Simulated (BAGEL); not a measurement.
# TiF4 (SMILES [F][Ti]([F])([F])[F]) at B3LYP/6-31G(d) (density fitting with qzvpp-jkfit, spherical functions)

What is the energy change on altering one bond length of TiF4 at B3LYP/6-31G* (density fitting with qzvpp-jkfit, spherical functions)? 

The calculation is run with BAGEL 1.2.2.

6 further runs of the same task are left out: 6 that didn't finish.

### 1 The system as given

TiF4 has 5 atoms, charge 0, and is taken as a singlet. SMILES: `[F][Ti]([F])([F])[F]`. The shape is that of a PBE0-D4/def2-TZVP optimisation.

Bond lengths: F1–Ti2 1.740 Å, Ti2–F3 1.740 Å, Ti2–F4 1.740 Å, Ti2–F5 1.740 Å. Angles: F1–Ti2–F3 109.5°, F1–Ti2–F4 109.5°, F1–Ti2–F5 109.5°, F3–Ti2–F4 109.5°, F3–Ti2–F5 109.5°, F4–Ti2–F5 109.5°.

### 2 A single-point energy at B3LYP/6-31G(d) (density fitting with qzvpp-jkfit, spherical functions)

File dft.json:

```json
{ "bagel": [

{
  "title": "molecule",
  "basis": "6-31gs.json",
  "df_basis": "qzvpp-jkfit",
  "angstrom": true,
  "geometry": [
    { "atom": "F", "xyz": [    0.175050,   -0.756690,    1.556510 ] },
    { "atom": "Ti", "xyz": [   -0.000010,    0.000040,    0.000020 ] },
    { "atom": "F", "xyz": [   -1.250130,    1.207040,    0.079520 ] },
    { "atom": "F", "xyz": [   -0.427660,   -1.200750,   -1.183680 ] },
    { "atom": "F", "xyz": [    1.502740,    0.750380,   -0.452370 ] }
  ]
},
{
  "title": "ks",
  "xc_func": "b3lyp"
},
{
  "title": "print",
  "file": "orbitals.molden",
  "orbitals": true
}

]}
```

The basis set 6-31G* is read from a file made from the Basis Set Exchange's data (not shown).

On the command line:

```bash
$ BAGEL_NUM_THREADS=1 BAGEL dft.json > dft.out
```

Standard output:

```text
* using 1 threads per process

  ===============================================================
  ===============================================================

  *** Geometry ***

  { "atom" : "F", "xyz" : [      0.330797,     -1.429937,      2.941378 ] },
  { "atom" : "Ti", "xyz" : [     -0.000019,      0.000076,      0.000038 ] },
  { "atom" : "F", "xyz" : [     -2.362403,      2.280975,      0.150271 ] },
  { "atom" : "F", "xyz" : [     -0.808160,     -2.269089,     -2.236831 ] },
  { "atom" : "F", "xyz" : [      2.839767,      1.418013,     -0.854855 ] },

  Number of auxiliary basis functions:      572

  Since a DF basis is specified, we compute 2- and 3-index integrals:
    o Being stored without compression. Storage requirement is 0.037 GB

  Number of basis functions:       90
  Number of electrons      :       58

    * METHOD: MOLECULE                             0.27

  *** Kohn-Sham DFT ***

    * Removing 8272 points whose weight is below 1.00e-10
    * Grid points: 66258

  === Nuclear Repulsion ===
   331.4691484479

       - DIIS with orbital gradients will be used.

  === KS iteration (b3lyp / 6-31gs.json) ===
      0      -1105.31914313          0.19094308           0.34
      1      -1190.96507437          0.15085868           0.26
      2      -1093.61120229          0.27855025           0.33
      3      -1222.59102167          0.16501912           0.28
      4      -1246.95391843          0.07875797           0.27
      5      -1236.07578084          0.18360599           0.32
      6      -1237.26252722          0.17779962           0.28
      7      -1245.99161949          0.06210237           0.27
      8      -1248.79282598          0.02356482           0.27
      9      -1248.95288299          0.01548261           0.31
     10      -1249.06080461          0.00453160           0.28
     11      -1249.07042172          0.00188631           0.27
     12      -1249.07238018          0.00027149           0.27
     13      -1249.07241824          0.00009635           0.27
     14      -1249.07242268          0.00004288           0.27
     15      -1249.07242333          0.00002766           0.31
     16      -1249.07242374          0.00000339           0.28
     17      -1249.07242373          0.00000446           0.28
     18      -1249.07242374          0.00000108           0.27
     19      -1249.07242374          0.00000083           0.30
     20      -1249.07242374          0.00000023           0.28
     21      -1249.07242374          0.00000026           0.26
     22      -1249.07242374          0.00000006           0.26
     23      -1249.07242374          0.00000002           0.28
     24      -1249.07242374          0.00000002           0.29
     25      -1249.07242374          0.00000001           0.28
    * SCF iteration converged.

    * Permanent dipole moment:
           (    0.000012,    -0.000101,    -0.000051) a.u.

    * METHOD: KS                                   7.65

    * METHOD: PRINT                                0.01

  ===============================================================
```

Run time: 8.1 s. Hardware: 1 thread of Intel Xeon 6975P-C (Granite Rapids), shared host; peak memory 0.34 GiB.

### 3 The distorted shape

File input.json:

```json
{ "bagel": [

{
  "title": "molecule",
  "basis": "6-31gs.json",
  "df_basis": "qzvpp-jkfit",
  "angstrom": true,
  "geometry": [
    { "atom": "F", "xyz": [    0.239186,   -0.576604,    1.734033 ] },
    { "atom": "Ti", "xyz": [    0.064126,    0.180126,    0.177543 ] },
    { "atom": "F", "xyz": [   -1.185994,    1.387126,    0.257043 ] },
    { "atom": "F", "xyz": [   -0.427660,   -1.200750,   -1.183680 ] },
    { "atom": "F", "xyz": [    1.566876,    0.930466,   -0.274847 ] }
  ]
},
{ "title": "ks", "xc_func": "b3lyp" },
{ "title": "print", "file": "orbitals.molden", "orbitals": true }

]}
```

The basis set 6-31G* is read from a file made from the Basis Set Exchange's data (not shown).

On the command line:

```bash
$ BAGEL_NUM_THREADS=1 BAGEL input.json > input.out
```

Standard output:

```text
* using 1 threads per process

  ===============================================================
  ===============================================================

  *** Geometry ***

  { "atom" : "F", "xyz" : [      0.451996,     -1.089624,      3.276847 ] },
  { "atom" : "Ti", "xyz" : [      0.121181,      0.340389,      0.335508 ] },
  { "atom" : "F", "xyz" : [     -2.241204,      2.621288,      0.485741 ] },
  { "atom" : "F", "xyz" : [     -0.808160,     -2.269089,     -2.236831 ] },
  { "atom" : "F", "xyz" : [      2.960967,      1.758326,     -0.519386 ] },

  Number of auxiliary basis functions:      572

  Since a DF basis is specified, we compute 2- and 3-index integrals:
    o Being stored without compression. Storage requirement is 0.037 GB

  Number of basis functions:       90
  Number of electrons      :       58

    * METHOD: MOLECULE                             0.27

  *** Kohn-Sham DFT ***

    * Removing 8003 points whose weight is below 1.00e-10
    * Grid points: 66527

  === Nuclear Repulsion ===
   320.4049655069

       - DIIS with orbital gradients will be used.

  === KS iteration (b3lyp / 6-31gs.json) ===
      0      -1110.00595032          0.25615719           0.29
      1      -1189.38685366          0.15011350           0.27
      2      -1085.61499754          0.27469101           0.27
      3      -1217.28924002          0.15201344           0.26
      4      -1247.88452894          0.04426827           0.26
      5      -1233.21665736          0.10327633           0.26
      6      -1248.82488808          0.02095074           0.29
      7      -1248.95659701          0.01208721           0.27
      8      -1249.03900812          0.00346348           0.26
      9      -1249.04366724          0.00156340           0.26
     10      -1249.04512986          0.00049032           0.26
     11      -1249.04525718          0.00013961           0.26
     12      -1249.04526883          0.00001322           0.31
     13      -1249.04526890          0.00000886           0.27
     14      -1249.04526894          0.00000538           0.26
     15      -1249.04526895          0.00000115           0.27
     16      -1249.04526895          0.00000095           0.30
     17      -1249.04526895          0.00000027           0.26
     18      -1249.04526895          0.00000020           0.30
     19      -1249.04526895          0.00000005           0.27
     20      -1249.04526895          0.00000006           0.26
     21      -1249.04526895          0.00000001           0.26
     22      -1249.04526895          0.00000001           0.26
    * SCF iteration converged.

    * Permanent dipole moment:
           (   -0.128507,    -0.360975,    -0.355775) a.u.

    * METHOD: KS                                   6.58

    * METHOD: PRINT                                0.01

  ===============================================================
```

Wall time 7.2 s (1 thread of Intel Xeon 6975P-C (Granite Rapids), shared host); peak memory 0.34 GiB.

### 4 What came out

At B3LYP/6-31G* (density fitting with qzvpp-jkfit, spherical functions):

| quantity | value |
| --- | --- |
| first shape: total energy | -1249.07242 Eh |
| first shape: dipole moment | 0.00 D |
| first shape: HOMO energy | -11.57 eV |
| first shape: LUMO energy | -2.96 eV |
| first shape: HOMO–LUMO gap | 8.60 eV |
| distorted shape: total energy | -1249.04527 Eh |
| distorted shape: dipole moment | 1.33 D |
| distorted shape: HOMO energy | -10.26 eV |
| distorted shape: LUMO energy | -3.73 eV |
| distorted shape: HOMO–LUMO gap | 6.54 eV |
| energy change with the Ti2–F4 bond stretched from 1.740 to 2.000 Å | 0.739 eV |

With the Ti2–F4 bond stretched from 1.740 to 2.000 Å the energy rises by 0.74 eV (17.0 kcal/mol). The first shape isn't relaxed at this level, so the change isn't measured from a minimum.
